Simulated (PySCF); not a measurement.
**One shape, several levels: SnBrClF2 (SMILES [F][Sn]([F])([Cl])[Br])**

Wanted: a comparison of 3 runs (HF/STO-3G, wB97X/STO-3G, BLYP/def2-SVPD) of SnBrClF2. The job is set up through a Python script.

Program for the calculation: PySCF 2.14.0.

## (1) Starting point

The species is SnBrClF2 (5 atoms), meant as a singlet with charge 0. As SMILES, `[F][Sn]([F])([Cl])[Br]`. The coordinates come from a PBE0-D4/def2-TZVP relaxation.

Bond lengths: F1–Sn2 1.889 Å, Sn2–F3 1.889 Å, Sn2–Cl4 2.274 Å, Sn2–Br5 2.416 Å. Angles: F1–Sn2–F3 104.9°, F1–Sn2–Cl4 108.5°, F1–Sn2–Br5 109.8°, F3–Sn2–Cl4 108.5°, F3–Sn2–Br5 109.8°, Cl4–Sn2–Br5 114.7°.

## (2) Energy and forces at HF/STO-3G (run 1)

run.py reads:

```python
# [F][Sn]([F])([Cl])[Br]
import pyscf.grad
from pyscf import gto

molecule = gto.M(
    atom='''
F     -0.123777    -0.636838     3.553441
Sn     0.056692    -0.096943     0.029480
F      2.871628    -2.007834    -1.051066
Cl    -3.480687    -1.729288    -1.785791
Br     0.770252     4.331630    -0.824676
''',
    charge=0,
    basis='sto-3g',
    max_memory=1860,
    spin=0,
    verbose=3,
    unit='bohr',
)

hf = molecule.RHF()
hf.conv_tol = 1e-10
hf.kernel()
if not hf.converged:
    hf = hf.newton().run(hf.mo_coeff, hf.mo_occ)

e_tot = hf.e_tot
print('E(%s) = %.9f' % ('HF', e_tot))
grad = hf.Gradients().kernel()
dip = hf.dip_moment()
pop, q = hf.mulliken_pop()
```

On the command line:

```sh
OMP_NUM_THREADS=1 python run.py
```

The program printed:

```text
converged SCF energy = -9158.78051616361
E(HF) = -9158.780516164
--------------- RHF gradients ---------------
         x                y                z
0 F     0.0015152361    -0.0025931283     0.0117186736
1 Sn    -0.0206412856     0.0059467657    -0.0151781453
2 F     0.0101037469    -0.0065307957    -0.0014651401
3 Cl     0.0067184943     0.0012327839     0.0040030236
4 Br     0.0023038083     0.0019443743     0.0009215882
----------------------------------------------
Dipole moment(X, Y, Z, Debye):  1.05944,  0.20784,  0.62729
 ** Mulliken pop  **
pop of  0 F 1s            1.99937
pop of  0 F 2s            1.96783
pop of  0 F 2px           1.94981
pop of  0 F 2py           1.93657
pop of  0 F 2pz           1.47364
pop of  1 Sn 1s           2.00000
pop of  1 Sn 2s           1.99964
pop of  1 Sn 3s           1.99823
pop of  1 Sn 4s           2.00898
pop of  1 Sn 5s           0.95990
pop of  1 Sn 2px          2.00007
pop of  1 Sn 2py          2.00007
pop of  1 Sn 2pz          2.00007
pop of  1 Sn 3px          1.99809
pop of  1 Sn 3py          1.99807
pop of  1 Sn 3pz          1.99817
pop of  1 Sn 4px          1.99540
pop of  1 Sn 4py          1.99530
pop of  1 Sn 4pz          1.99590
pop of  1 Sn 5px          0.55084
pop of  1 Sn 5py          0.61553
pop of  1 Sn 5pz          0.57125
pop of  1 Sn 3dxy         1.99978
pop of  1 Sn 3dyz         1.99992
pop of  1 Sn 3dz^2        1.99968
pop of  1 Sn 3dxz         1.99988
pop of  1 Sn 3dx2-y2      1.99981
pop of  1 Sn 4dxy         1.99336
pop of  1 Sn 4dyz         1.99775
pop of  1 Sn 4dz^2        1.99059
pop of  1 Sn 4dxz         1.99639
pop of  1 Sn 4dx2-y2      1.99439
pop of  2 F 1s            1.99937
pop of  2 F 2s            1.96783
pop of  2 F 2px           1.63857
pop of  2 F 2py           1.80445
pop of  2 F 2pz           1.91699
pop of  3 Cl 1s           1.99998
pop of  3 Cl 2s           1.99908
pop of  3 Cl 3s           1.99210
pop of  3 Cl 2px          1.99427
pop of  3 Cl 2py          1.99820
pop of  3 Cl 2pz          1.99813
pop of  3 Cl 3px          1.66600
pop of  3 Cl 3py          1.89346
pop of  3 Cl 3pz          1.89289
pop of  4 Br 1s           2.00000
pop of  4 Br 2s           1.99984
pop of  4 Br 3s           1.99961
pop of  4 Br 4s           1.97410
pop of  4 Br 2px          1.99998
pop of  4 Br 2py          1.99982
pop of  4 Br 2pz          1.99998
pop of  4 Br 3px          1.99902
pop of  4 Br 3py          1.98996
pop of  4 Br 3pz          1.99908
pop of  4 Br 4px          1.94307
pop of  4 Br 4py          1.40302
pop of  4 Br 4pz          1.94795
pop of  4 Br 3dxy         1.99987
pop of  4 Br 3dyz         1.99985
pop of  4 Br 3dz^2        1.99982
pop of  4 Br 3dxz         1.99999
pop of  4 Br 3dx2-y2      1.99945
 ** Mulliken atomic charges  **
charge of    0F =     -0.32722
charge of    1Sn =      1.34294
charge of    2F =     -0.32720
charge of    3Cl =     -0.43411
charge of    4Br =     -0.25441
```

Run time: 7.8 s. Hardware: 1 thread of Intel Xeon at 2.70GHz, shared host; peak memory 0.13 GiB.

## (3) Energy and gradient at wB97X/STO-3G (run 2)

run.py reads:

```python
# [F][Sn]([F])([Cl])[Br]
import pyscf.grad
from pyscf import gto, dft

molecule = gto.Mole()
molecule.atom = '''
F   -0.065500  -0.337000   1.880400
Sn   0.030000  -0.051300   0.015600
F    1.519600  -1.062500  -0.556200
Cl  -1.841900  -0.915100  -0.945000
Br   0.407600   2.292200  -0.436400
'''
molecule.basis = 'sto-3g'
molecule.max_memory = 1860
molecule.verbose = 4
molecule.build()

myscf = dft.RKS(molecule)
myscf.xc = 'wb97x'
myscf.conv_tol = 1e-10
myscf.grids.level = 5
myscf.kernel()
if not myscf.converged:
    myscf = myscf.newton().run(myscf.mo_coeff, myscf.mo_occ)

e_final = myscf.e_tot
print('Final energy', e_final)
grad = myscf.Gradients().kernel()
dip = myscf.dip_moment()
pop, q = myscf.mulliken_pop()
```

On the command line:

```sh
OMP_NUM_THREADS=1 python run.py
```

The program printed:

```text
PySCF version 2.14.0

[... 70 lines left out ...]
converged SCF energy = -9163.66252024896
Final energy -9163.662520248961
[... 12 lines left out ...]
Dipole moment(X, Y, Z, Debye):  1.43496, -0.06008,  0.95138
[... 70 lines left out ...]
charge of    4Br =     -0.22246
```

It took 40 s on 1 thread of Intel Xeon at 2.70GHz, shared host; peak memory 0.65 GiB.

## (4) Energy and gradient at BLYP/def2-SVPD (core potential) (run 3)

job.py reads:

```python
# [F][Sn]([F])([Cl])[Br]
from pyscf import gto, dft

mol = gto.Mole()
mol.atom = '''
F     -0.123777    -0.636838     3.553441
Sn     0.056692    -0.096943     0.029480
F      2.871628    -2.007834    -1.051066
Cl    -3.480687    -1.729288    -1.785791
Br     0.770252     4.331630    -0.824676
'''
mol.charge = 0
mol.basis = 'def2-svpd'
mol.max_memory = 1860
mol.verbose = 4
mol.ecp = {'Sn': 'def2-svp'}
mol.unit = 'bohr'
mol.build()

myscf = dft.RKS(mol, xc='blyp')
myscf.grids.level = 5
myscf.conv_tol = 1e-10
myscf.kernel()
if not myscf.converged:
    myscf = myscf.newton().run(myscf.mo_coeff, myscf.mo_occ)

etot = myscf.e_tot
print('Final energy', etot)
grad = myscf.nuc_grad_method().kernel()
myscf.analyze()
```

On the command line:

```sh
OMP_NUM_THREADS=1 python job.py
```

The program printed:

```text
PySCF version 2.14.0

[... 109 lines left out ...]
MO #2   energy= -100.754760049523  occ= 2
[... 17 lines left out ...]
MO #20  energy= -3.37819932719962  occ= 2
[... 17 lines left out ...]
MO #38  energy= -0.398677686339408 occ= 2
[... 17 lines left out ...]
MO #56  energy= 0.0586121090463647 occ= 0
[... 17 lines left out ...]
MO #74  energy= 0.259713678907366  occ= 0
[... 17 lines left out ...]
MO #92  energy= 0.588660861145861  occ= 0
[... 17 lines left out ...]
MO #110 energy= 0.866785934870523  occ= 0
[... 17 lines left out ...]
MO #128 energy= 3.21918935543919   occ= 0
[... 17 lines left out ...]
MO #146 energy= 52.0163420055229   occ= 0
[... 154 lines left out ...]
Dipole moment(X, Y, Z, Debye): -0.76711,  1.47575, -0.93825
```

Run time: 78 s. Hardware: 1 thread of Intel Xeon at 2.70GHz, shared host; peak memory 1.7 GiB.

## (5) Overview of the runs

```
run                            level  integration grid  core potential   energy (Eh)  dipole moment (D)  HOMO energy (eV)  LUMO energy (eV)  wall time
  1                        HF/STO-3G                 –               –  -9158.780516               1.25             -9.41              5.93      7.8 s
  2                     wB97X/STO-3G                 5               –  -9163.662520               1.72             -8.42              4.09       40 s
  3  BLYP/def2-SVPD (core potential)                 5        def2-svp  -3447.844003               1.91             -8.20             -4.36       78 s
```

## (6) Results

```
                       quantity           value
            run 3: total energy  -3447.84400 Eh
           run 3: dipole moment          1.91 D
             run 3: HOMO energy        -8.20 eV
             run 3: LUMO energy        -4.36 eV
           run 3: HOMO–LUMO gap         3.84 eV
run 3: largest force on an atom      1.924 eV/Å
```

The dipole moment runs from 1.25 D (HF/STO-3G) to 1.91 D (BLYP/def2-SVPD). The two ends differ in method and basis and treatment of relativity. The HOMO–LUMO gap runs from 3.84 eV (BLYP/def2-SVPD) to 15.33 eV (HF/STO-3G). Totals of different functionals can't be ranked against each other. Some runs of one species differ in core potentials or relativity; totals across that change don't compare. In runs 1, 2 the basis is minimal, so dipoles, gaps and forces are rough. In runs 1, 2 relativity is left out where basis or elements ask for it. All runs together took 2.1 min, the longest 78 s.
